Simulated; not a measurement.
**Filling a parabolic well with ω = 0.802 hartree*, with a point charge of +1 at the centre: electrons 1 to 12**

Aim: add electrons one at a time to a parabolic well with ω = 0.802 hartree*, with a point charge of +1 at the centre, try the lowest free levels for each, keep the configuration of least energy, and see where shells close.

Method: non-relativistic spin-polarised Kohn-Sham, LDA (Slater exchange, Perdew-Wang correlation), spherically averaged shells; computed with a radial solver, version 2.

## 1. The system

* well: a parabolic well with ω = 0.802 hartree*, with a point charge of +1 at the centre
* functional: LDA (Slater exchange, Perdew-Wang correlation)
* levels: named by radial order: 1s, 1p, 1d, 2s, 1f and so on
* units: effective atomic units, hartree* and bohr*
* configuration carried in: none

Each count now gets its runs.

## 2. N = 1

Trying: add 1s up. Settings:

```ini
kind = parabolic
xc = PW
omega = 0.802  # hartree
z = 1  # e
electrons = 1
background = 0  # e
configuration = 1s(up 1, down 0)
```

Started as:

```sh
$ python run_model.py task.json out
```

task.json names the series; the program runs every candidate in turn, and a move starts from the lowest state found so far. In the records, mag is the spin moment and err the last SCF error; their hartree and bohr are effective units.

From the run's result record (rounded, not every field):

```text
{
  "status": "converged",
  "energy_total [hartree]": 0.0391391652,
  "energy_kinetic [hartree]": 1.055537,
  "energy_external [hartree]": -1.059274,
  "energy_hartree [hartree]": 0.4728306,
  "energy_xc [hartree]": -0.429954,
  "energy_background [hartree]": 0.0,
  "orbitals [level, occupation, hartree, mean radius in bohr]": [
    ["1s up", 1, 0.373946, 0.964127]
  ],
  "r2_mean [bohr^2]": 1.151069,
  "mag [bohr magneton]": 1,
  "err": 5.5e-10
}
```

Kept: 1s(up 1, down 0).

## 3. Electron number 2

Trying: add 1s down. Settings:

```ini
kind = parabolic
xc = PW
omega = 0.802  # hartree
z = 1  # e
electrons = 2
background = 0  # e
configuration = 1s2
```

From the run's result record (rounded, not every field):

```text
{
  "status": "converged",
  "energy_total [hartree]": 0.919786726,
  "energy_kinetic [hartree]": 1.72116,
  "energy_external [hartree]": -1.673184,
  "energy_hartree [hartree]": 1.704896,
  "energy_xc [hartree]": -0.833085,
  "energy_background [hartree]": 0.0,
  "orbitals [level, occupation, hartree, mean radius in bohr]": [
    ["1s up", 1, 1.18393, 1.06707],
    ["1s down", 1, 1.18393, 1.06707]
  ],
  "r2_mean [bohr^2]": 1.40109,
  "mag [bohr magneton]": 0,
  "err": 1.8e-09,
  "alpha [bohr^3]": 1.458327
}
```

Trying: add 1p up. Changed: configuration = 1s(up 1, down 0) 1p(up 1, down 0).

Result:

```text
{
  "status": "converged",
  "energy_total [hartree]": 1.89261095,
  "energy_kinetic [hartree]": 2.05654,
  "energy_external [hartree]": -0.7505473,
  "energy_hartree [hartree]": 1.382137,
  "energy_xc [hartree]": -0.7955188,
  "energy_background [hartree]": 0.0,
  "orbitals [level, occupation, hartree, mean radius in bohr]": [
    ["1s up", 1, 0.938024, 1.01456],
    ["1p up", 1, 2.08173, 1.59997]
  ],
  "r2_mean [bohr^2]": 2.062426,
  "mag [bohr magneton]": 2,
  "err": 1.4e-09
}
```

| candidate | configuration | above the lowest (hartree*) |
| --- | --- | --- |
| add 1s down | 1s2 | lowest |
| add 1p up | 1s(up 1, down 0) 1p(up 1, down 0) | 0.973 |

The series goes on from 1s2.

## 4. 3 electrons

Trying: add 1p up. Settings:

```ini
kind = parabolic
xc = PW
omega = 0.802  # hartree
z = 1  # e
electrons = 3
background = 0  # e
configuration = 1s2 1p(up 1, down 0)
```

From the run's result record (rounded, not every field):

```text
{
  "status": "converged",
  "energy_total [hartree]": 3.36021154,
  "energy_kinetic [hartree]": 2.570215,
  "energy_external [hartree]": -1.140308,
  "energy_hartree [hartree]": 3.11717,
  "energy_xc [hartree]": -1.186865,
  "energy_background [hartree]": 0.0,
  "orbitals [level, occupation, hartree, mean radius in bohr]": [
    ["1s up", 1, 1.70114, 1.11863],
    ["1p up", 1, 2.65731, 1.69751],
    ["1s down", 1, 1.75204, 1.10587]
  ],
  "r2_mean [bohr^2]": 2.078696,
  "mag [bohr magneton]": 1,
  "err": 3.2e-10
}
```

Trying: add 2s up. Changed: configuration = 1s2 2s(up 1, down 0).

Result:

```text
{
  "status": "converged",
  "energy_total [hartree]": 3.91545594,
  "energy_kinetic [hartree]": 3.047071,
  "energy_external [hartree]": -1.022265,
  "energy_hartree [hartree]": 3.076977,
  "energy_xc [hartree]": -1.186327,
  "energy_background [hartree]": 0.0,
  "orbitals [level, occupation, hartree, mean radius in bohr]": [
    ["1s up", 1, 1.69095, 1.11779],
    ["2s up", 1, 3.18846, 1.8492],
    ["1s down", 1, 1.74556, 1.13106]
  ],
  "r2_mean [bohr^2]": 2.434502,
  "mag [bohr magneton]": 1,
  "err": 1.3e-09
}
```

| candidate | configuration | above the lowest (hartree*) |
| --- | --- | --- |
| add 1p up | 1s2 1p(up 1, down 0) | lowest |
| add 2s up | 1s2 2s(up 1, down 0) | 0.555 |

The series goes on from 1s2 1p(up 1, down 0).

From the same record, its empty bound levels (hartree) and its density (bohr, e/bohr³):

```text
empty: [["1d up", 3.4404], ["2s up", 3.224], ["1f up", 4.2145], ["1p down", 2.7242], ["1d down", 3.5031], ["2s down", 3.2699], ["1f down", 4.2678]]
r: [0.05767, 0.2026, 0.3475, 0.4924, 0.6373, 0.7823, 0.9272, 1.072, 1.217, 1.362, 1.507, 1.652, 1.797, 1.942, 2.086, 2.231, 2.376, 2.521, 2.666, 2.811]
n: [0.838, 0.6292, 0.4757, 0.3625, 0.2785, 0.2153, 0.167, 0.1295, 0.09997, 0.07641, 0.05756, 0.04256, 0.03076, 0.02166, 0.01487, 0.009873, 0.006351, 0.003952, 0.002377, 0.001382]
```

## 5. N = 4

Trying: add 1p up. Settings:

```ini
kind = parabolic
xc = PW
omega = 0.802  # hartree
z = 1  # e
electrons = 4
background = 0  # e
configuration = 1s2 1p(up 2, down 0)
```

From the run's result record (rounded, not every field):

```text
{
  "status": "converged",
  "energy_total [hartree]": 6.23846521,
  "energy_kinetic [hartree]": 3.335586,
  "energy_external [hartree]": -0.4652805,
  "energy_hartree [hartree]": 4.962604,
  "energy_xc [hartree]": -1.594444,
  "energy_background [hartree]": 0.0,
  "orbitals [level, occupation, hartree, mean radius in bohr]": [
    ["1s up", 1, 2.2112, 1.16224],
    ["1p up", 2, 3.09907, 1.74947],
    ["1s down", 1, 2.2962, 1.14253]
  ],
  "r2_mean [bohr^2]": 2.508774,
  "mag [bohr magneton]": 2,
  "err": 1.1e-09
}
```

Trying: add 1p down. Changed: configuration = 1s2 1p(up 1, down 1).

Result:

```text
{
  "status": "converged",
  "energy_total [hartree]": 6.2899123,
  "energy_kinetic [hartree]": 3.319379,
  "energy_external [hartree]": -0.4420105,
  "energy_hartree [hartree]": 4.951863,
  "energy_xc [hartree]": -1.539319,
  "energy_background [hartree]": 0.0,
  "orbitals [level, occupation, hartree, mean radius in bohr]": [
    ["1s up", 1, 2.24441, 1.15459],
    ["1p up", 1, 3.13994, 1.75387],
    ["1s down", 1, 2.24441, 1.15459],
    ["1p down", 1, 3.13994, 1.75387]
  ],
  "r2_mean [bohr^2]": 2.521065,
  "mag [bohr magneton]": 0,
  "err": 8.7e-11
}
```

Trying: add 2s up. Changed: configuration = 1s2 1p(up 1, down 0) 2s(up 1, down 0).

Result:

```text
{
  "status": "converged",
  "energy_total [hartree]": 6.77719814,
  "energy_kinetic [hartree]": 3.812874,
  "energy_external [hartree]": -0.3583751,
  "energy_hartree [hartree]": 4.900042,
  "energy_xc [hartree]": -1.577343,
  "energy_background [hartree]": 0.0,
  "orbitals [level, occupation, hartree, mean radius in bohr]": [
    ["1s up", 1, 2.1976, 1.16425],
    ["1p up", 1, 3.08066, 1.75826],
    ["2s up", 1, 3.61496, 1.87079],
    ["1s down", 1, 2.29389, 1.17185]
  ],
  "r2_mean [bohr^2]": 2.771811,
  "mag [bohr magneton]": 2,
  "err": 1.2e-10
}
```

Trying: move 1p up to 1p down: the same state as a run above.

| candidate | configuration | above the lowest (hartree*) |
| --- | --- | --- |
| add 1p up | 1s2 1p(up 2, down 0) | lowest |
| add 1p down | 1s2 1p(up 1, down 1) | 0.0514 |
| add 2s up | 1s2 1p(up 1, down 0) 2s(up 1, down 0) | 0.539 |
| move 1p up to 1p down | 1s2 1p(up 1, down 1) | 0.0514 |

The series goes on from 1s2 1p(up 2, down 0).

## 6. N = 5

Trying: add 1p up. Settings:

```ini
kind = parabolic
xc = PW
omega = 0.802  # hartree
z = 1  # e
electrons = 5
background = 0  # e
configuration = 1s2 1p(up 3, down 0)
```

From the run's result record (rounded, not every field):

```text
{
  "status": "converged",
  "energy_total [hartree]": 9.55652183,
  "energy_kinetic [hartree]": 4.02464,
  "energy_external [hartree]": 0.3571791,
  "energy_hartree [hartree]": 7.206285,
  "energy_xc [hartree]": -2.031582,
  "energy_background [hartree]": 0.0,
  "orbitals [level, occupation, hartree, mean radius in bohr]": [
    ["1s up", 1, 2.70546, 1.20288],
    ["1p up", 3, 3.53566, 1.79959],
    ["1s down", 1, 2.81608, 1.17788]
  ],
  "r2_mean [bohr^2]": 2.842002,
  "mag [bohr magneton]": 3,
  "err": 2.3e-10
}
```

Trying: add 1p down. Changed: configuration = 1s2 1p(up 2, down 1).

Result:

```text
{
  "status": "converged",
  "energy_total [hartree]": 9.64268967,
  "energy_kinetic [hartree]": 4.00043,
  "energy_external [hartree]": 0.3950505,
  "energy_hartree [hartree]": 7.186846,
  "energy_xc [hartree]": -1.939637,
  "energy_background [hartree]": 0.0,
  "orbitals [level, occupation, hartree, mean radius in bohr]": [
    ["1s up", 1, 2.72969, 1.19671],
    ["1p up", 2, 3.56534, 1.80331],
    ["1s down", 1, 2.76511, 1.18953],
    ["1p down", 1, 3.60702, 1.80841]
  ],
  "r2_mean [bohr^2]": 2.858941,
  "mag [bohr magneton]": 1,
  "err": 5.3e-10
}
```

Trying: add 2s up. Changed: configuration = 1s2 1p(up 2, down 0) 2s(up 1, down 0).

Result:

```text
{
  "status": "converged",
  "energy_total [hartree]": 10.0761721,
  "energy_kinetic [hartree]": 4.500975,
  "energy_external [hartree]": 0.4529417,
  "energy_hartree [hartree]": 7.126365,
  "energy_xc [hartree]": -2.004109,
  "energy_background [hartree]": 0.0,
  "orbitals [level, occupation, hartree, mean radius in bohr]": [
    ["1s up", 1, 2.69219, 1.20719],
    ["1p up", 2, 3.51624, 1.80593],
    ["2s up", 1, 4.03468, 1.89568],
    ["1s down", 1, 2.81801, 1.21148]
  ],
  "r2_mean [bohr^2]": 3.048432,
  "mag [bohr magneton]": 3,
  "err": 6.7e-10
}
```

Trying: move 1p up to 1p down: the same state as a run above.

| candidate | configuration | above the lowest (hartree*) |
| --- | --- | --- |
| add 1p up | 1s2 1p(up 3, down 0) | lowest |
| add 1p down | 1s2 1p(up 2, down 1) | 0.0862 |
| add 2s up | 1s2 1p(up 2, down 0) 2s(up 1, down 0) | 0.520 |
| move 1p up to 1p down | 1s2 1p(up 2, down 1) | 0.0862 |

The series goes on from 1s2 1p(up 3, down 0).

## 7. Electron number 6

Trying: add 1p down. Settings:

```ini
kind = parabolic
xc = PW
omega = 0.802  # hartree
z = 1  # e
electrons = 6
background = 0  # e
configuration = 1s2 1p(up 3, down 1)
```

From the run's result record (rounded, not every field):

```text
{
  "status": "converged",
  "energy_total [hartree]": 13.4188324,
  "energy_kinetic [hartree]": 4.619186,
  "energy_external [hartree]": 1.374695,
  "energy_hartree [hartree]": 9.793037,
  "energy_xc [hartree]": -2.368085,
  "energy_background [hartree]": 0.0,
  "orbitals [level, occupation, hartree, mean radius in bohr]": [
    ["1s up", 1, 3.20117, 1.23607],
    ["1p up", 3, 3.98571, 1.85134],
    ["1s down", 1, 3.26406, 1.2234],
    ["1p down", 1, 4.05828, 1.86149]
  ],
  "r2_mean [bohr^2]": 3.146134,
  "mag [bohr magneton]": 2,
  "err": 7.5e-10
}
```

Trying: add 2s up. Changed: configuration = 1s2 1p(up 3, down 0) 2s(up 1, down 0).

Result:

```text
{
  "status": "converged",
  "energy_total [hartree]": 13.8069028,
  "energy_kinetic [hartree]": 5.121906,
  "energy_external [hartree]": 1.4112,
  "energy_hartree [hartree]": 9.726757,
  "energy_xc [hartree]": -2.452959,
  "energy_background [hartree]": 0.0,
  "orbitals [level, occupation, hartree, mean radius in bohr]": [
    ["1s up", 1, 3.17093, 1.2481],
    ["1p up", 3, 3.94362, 1.85342],
    ["2s up", 1, 4.44474, 1.92104],
    ["1s down", 1, 3.31929, 1.25005]
  ],
  "r2_mean [bohr^2]": 3.295697,
  "mag [bohr magneton]": 4,
  "err": 1.1e-09
}
```

Trying: add 2s down. Changed: configuration = 1s2 1p(up 3, down 0) 2s(up 0, down 1).

Result:

```text
{
  "status": "converged",
  "energy_total [hartree]": 13.8785316,
  "energy_kinetic [hartree]": 5.103077,
  "energy_external [hartree]": 1.447341,
  "energy_hartree [hartree]": 9.706818,
  "energy_xc [hartree]": -2.378705,
  "energy_background [hartree]": 0.0,
  "orbitals [level, occupation, hartree, mean radius in bohr]": [
    ["1s up", 1, 3.2055, 1.27144],
    ["1p up", 3, 3.95858, 1.85004],
    ["1s down", 1, 3.26266, 1.22618],
    ["2s down", 1, 4.5042, 1.95158]
  ],
  "r2_mean [bohr^2]": 3.307834,
  "mag [bohr magneton]": 2,
  "err": 4.4e-10
}
```

Trying: move 1p up to 1p down. Changed: configuration = 1s2 1p(up 2, down 2).

Result:

```text
{
  "status": "converged",
  "energy_total [hartree]": 13.454702,
  "energy_kinetic [hartree]": 4.610286,
  "energy_external [hartree]": 1.389866,
  "energy_hartree [hartree]": 9.784484,
  "energy_xc [hartree]": -2.329934,
  "energy_background [hartree]": 0.0,
  "orbitals [level, occupation, hartree, mean radius in bohr]": [
    ["1s up", 1, 3.22796, 1.2304],
    ["1p up", 2, 4.01683, 1.85575],
    ["1s down", 1, 3.22796, 1.2304],
    ["1p down", 2, 4.01683, 1.85575]
  ],
  "r2_mean [bohr^2]": 3.152118,
  "mag [bohr magneton]": 0,
  "err": 2.8e-10
}
```

| candidate | configuration | above the lowest (hartree*) |
| --- | --- | --- |
| add 1p down | 1s2 1p(up 3, down 1) | lowest |
| add 2s up | 1s2 1p(up 3, down 0) 2s(up 1, down 0) | 0.388 |
| add 2s down | 1s2 1p(up 3, down 0) 2s(up 0, down 1) | 0.460 |
| move 1p up to 1p down | 1s2 1p(up 2, down 2) | 0.0359 |

Lowest: 1s2 1p(up 3, down 1).

From the same record, its empty bound levels (hartree) and its density (bohr, e/bohr³):

```text
empty: [["1d up", 4.6472], ["2s up", 4.4771], ["1f up", 5.3243], ["1d down", 4.7121], ["2s down", 4.525], ["1f down", 5.3787]]
r: [0.07095, 0.2492, 0.4275, 0.6058, 0.7841, 0.9624, 1.141, 1.319, 1.497, 1.675, 1.854, 2.032, 2.21, 2.389, 2.567, 2.745, 2.923, 3.102, 3.28, 3.458]
n: [0.6568, 0.4731, 0.3559, 0.2813, 0.2323, 0.1976, 0.1699, 0.1451, 0.1213, 0.09813, 0.07606, 0.05633, 0.03964, 0.02638, 0.01664, 0.009915, 0.005579, 0.002954, 0.001483, 0.0007022]
```

## 8. Electron number 7

Trying: add 1p down. Settings:

```ini
kind = parabolic
xc = PW
omega = 0.802  # hartree
z = 1  # e
electrons = 7
background = 0  # e
configuration = 1s2 1p(up 3, down 2)
```

From the run's result record (rounded, not every field):

```text
{
  "status": "converged",
  "energy_total [hartree]": 17.6748657,
  "energy_kinetic [hartree]": 5.16924,
  "energy_external [hartree]": 2.522529,
  "energy_hartree [hartree]": 12.7308,
  "energy_xc [hartree]": -2.747701,
  "energy_background [hartree]": 0.0,
  "orbitals [level, occupation, hartree, mean radius in bohr]": [
    ["1s up", 1, 3.67903, 1.2685],
    ["1p up", 3, 4.42242, 1.90186],
    ["1s down", 1, 3.70683, 1.26318],
    ["1p down", 2, 4.45369, 1.90691]
  ],
  "r2_mean [bohr^2]": 3.413908,
  "mag [bohr magneton]": 1,
  "err": 1.2e-09
}
```

Trying: add 2s up. Changed: configuration = 1s2 1p(up 3, down 1) 2s(up 1, down 0).

Result:

```text
{
  "status": "converged",
  "energy_total [hartree]": 18.083884,
  "energy_kinetic [hartree]": 5.657663,
  "energy_external [hartree]": 2.568176,
  "energy_hartree [hartree]": 12.64402,
  "energy_xc [hartree]": -2.785976,
  "energy_background [hartree]": 0.0,
  "orbitals [level, occupation, hartree, mean radius in bohr]": [
    ["1s up", 1, 3.64907, 1.28131],
    ["1p up", 3, 4.3809, 1.90365],
    ["2s up", 1, 4.85467, 1.95149],
    ["1s down", 1, 3.75068, 1.29769],
    ["1p down", 1, 4.46806, 1.91189]
  ],
  "r2_mean [bohr^2]": 3.544663,
  "mag [bohr magneton]": 3,
  "err": 9.8e-10
}
```

Trying: add 2s down. Changed: configuration = 1s2 1p(up 3, down 1) 2s(up 0, down 1).

Result:

```text
{
  "status": "converged",
  "energy_total [hartree]": 18.1246507,
  "energy_kinetic [hartree]": 5.64861,
  "energy_external [hartree]": 2.587707,
  "energy_hartree [hartree]": 12.63243,
  "energy_xc [hartree]": -2.744097,
  "energy_background [hartree]": 0.0,
  "orbitals [level, occupation, hartree, mean radius in bohr]": [
    ["1s up", 1, 3.68603, 1.3082],
    ["1p up", 3, 4.39695, 1.90073],
    ["1s down", 1, 3.70255, 1.26885],
    ["1p down", 1, 4.44214, 1.91653],
    ["2s down", 1, 4.8898, 1.96863]
  ],
  "r2_mean [bohr^2]": 3.550713,
  "mag [bohr magneton]": 1,
  "err": 7e-10
}
```

| candidate | configuration | above the lowest (hartree*) |
| --- | --- | --- |
| add 1p down | 1s2 1p(up 3, down 2) | lowest |
| add 2s up | 1s2 1p(up 3, down 1) 2s(up 1, down 0) | 0.409 |
| add 2s down | 1s2 1p(up 3, down 1) 2s(up 0, down 1) | 0.450 |

The series goes on from 1s2 1p(up 3, down 2).

## 9. N = 8

Trying: add 1p down. Settings:

```ini
kind = parabolic
xc = PW
omega = 0.802  # hartree
z = 1  # e
electrons = 8
background = 0  # e
configuration = 1s2 1p6
```

From the run's result record (rounded, not every field):

```text
{
  "status": "converged",
  "energy_total [hartree]": 22.3250488,
  "energy_kinetic [hartree]": 5.677594,
  "energy_external [hartree]": 3.803695,
  "energy_hartree [hartree]": 15.99833,
  "energy_xc [hartree]": -3.154572,
  "energy_background [hartree]": 0.0,
  "orbitals [level, occupation, hartree, mean radius in bohr]": [
    ["1s up", 1, 4.1396, 1.30012],
    ["1p up", 3, 4.84577, 1.95124],
    ["1s down", 1, 4.1396, 1.30012],
    ["1p down", 3, 4.84577, 1.95124]
  ],
  "r2_mean [bohr^2]": 3.659864,
  "mag [bohr magneton]": 0,
  "err": 1.9e-09,
  "alpha [bohr^3]": 11.86211
}
```

Trying: add 2s up. Changed: configuration = 1s2 1p(up 3, down 2) 2s(up 1, down 0).

Result:

```text
{
  "status": "converged",
  "energy_total [hartree]": 22.744418,
  "energy_kinetic [hartree]": 6.155632,
  "energy_external [hartree]": 3.852756,
  "energy_hartree [hartree]": 15.89581,
  "energy_xc [hartree]": -3.159778,
  "energy_background [hartree]": 0.0,
  "orbitals [level, occupation, hartree, mean radius in bohr]": [
    ["1s up", 1, 4.11092, 1.3138],
    ["1p up", 3, 4.80576, 1.95286],
    ["2s up", 1, 5.2546, 1.98094],
    ["1s down", 1, 4.17775, 1.3399],
    ["1p down", 2, 4.85288, 1.95587]
  ],
  "r2_mean [bohr^2]": 3.775124,
  "mag [bohr magneton]": 2,
  "err": 2e-09
}
```

Trying: add 2s down. Changed: configuration = 1s2 1p(up 3, down 2) 2s(up 0, down 1).

Result:

```text
{
  "status": "converged",
  "energy_total [hartree]": 22.7624793,
  "energy_kinetic [hartree]": 6.15214,
  "energy_external [hartree]": 3.86118,
  "energy_hartree [hartree]": 15.89048,
  "energy_xc [hartree]": -3.141319,
  "energy_background [hartree]": 0.0,
  "orbitals [level, occupation, hartree, mean radius in bohr]": [
    ["1s up", 1, 4.14918, 1.34421],
    ["1p up", 3, 4.82208, 1.95047],
    ["1s down", 1, 4.13487, 1.30819],
    ["1p down", 2, 4.83287, 1.95876],
    ["2s down", 1, 5.27049, 1.98852]
  ],
  "r2_mean [bohr^2]": 3.777521,
  "mag [bohr magneton]": 0,
  "err": 1.9e-09
}
```

| candidate | configuration | above the lowest (hartree*) |
| --- | --- | --- |
| add 1p down | 1s2 1p6 | lowest |
| add 2s up | 1s2 1p(up 3, down 2) 2s(up 1, down 0) | 0.419 |
| add 2s down | 1s2 1p(up 3, down 2) 2s(up 0, down 1) | 0.437 |

Lowest: 1s2 1p6.

## 10. Electron number 9

Trying: add 2s up. Settings:

```ini
kind = parabolic
xc = PW
omega = 0.802  # hartree
z = 1  # e
electrons = 9
background = 0  # e
configuration = 1s2 1p6 2s(up 1, down 0)
```

From the run's result record (rounded, not every field):

```text
{
  "status": "converged",
  "energy_total [hartree]": 27.7885807,
  "energy_kinetic [hartree]": 6.618289,
  "energy_external [hartree]": 5.267508,
  "energy_hartree [hartree]": 19.46299,
  "energy_xc [hartree]": -3.560207,
  "energy_background [hartree]": 0.0,
  "orbitals [level, occupation, hartree, mean radius in bohr]": [
    ["1s up", 1, 4.55697, 1.34547],
    ["1p up", 3, 5.21827, 2.00097],
    ["2s up", 1, 5.64433, 2.00914],
    ["1s down", 1, 4.59609, 1.37938],
    ["1p down", 3, 5.23463, 1.99907]
  ],
  "r2_mean [bohr^2]": 3.993975,
  "mag [bohr magneton]": 1,
  "err": 1.3e-10
}
```

Trying: add 1d up. Changed: configuration = 1s2 1p6 1d(up 1, down 0).

Result:

```text
{
  "status": "converged",
  "energy_total [hartree]": 27.9377027,
  "energy_kinetic [hartree]": 6.566783,
  "energy_external [hartree]": 5.59765,
  "energy_hartree [hartree]": 19.30722,
  "energy_xc [hartree]": -3.533953,
  "energy_background [hartree]": 0.0,
  "orbitals [level, occupation, hartree, mean radius in bohr]": [
    ["1s up", 1, 4.52626, 1.32263],
    ["1p up", 3, 5.20744, 1.98719],
    ["1d up", 1, 5.78293, 2.33324],
    ["1s down", 1, 4.53765, 1.31031],
    ["1p down", 3, 5.22973, 1.98161]
  ],
  "r2_mean [bohr^2]": 4.005263,
  "mag [bohr magneton]": 1,
  "err": 1.3e-09
}
```

Trying: move 2s up to 1d up: the same state as a run above.

| candidate | configuration | above the lowest (hartree*) |
| --- | --- | --- |
| add 2s up | 1s2 1p6 2s(up 1, down 0) | lowest |
| add 1d up | 1s2 1p6 1d(up 1, down 0) | 0.149 |
| move 2s up to 1d up | 1s2 1p6 1d(up 1, down 0) | 0.149 |

Kept: 1s2 1p6 2s(up 1, down 0).

From the same record, its empty bound levels (hartree) and its density (bohr, e/bohr³):

```text
empty: [["1d up", 5.7863], ["1f up", 6.3845], ["2p up", 6.47], ["1g up", 7.0156], ["1d down", 5.804], ["2s down", 5.6923], ["1f down", 6.4043], ["2p down", 6.4927], ["1g down", 7.036]]
r: [0.07994, 0.2808, 0.4817, 0.6826, 0.8834, 1.084, 1.285, 1.486, 1.687, 1.888, 2.089, 2.29, 2.49, 2.691, 2.892, 3.093, 3.294, 3.495, 3.696, 3.897]
n: [0.8503, 0.576, 0.4022, 0.2949, 0.23, 0.1905, 0.1647, 0.1445, 0.1254, 0.1053, 0.08416, 0.06342, 0.04481, 0.02945, 0.01798, 0.01018, 0.005342, 0.002597, 0.00117, 0.0004886]
```

(Part 1 of 2 ends here.)
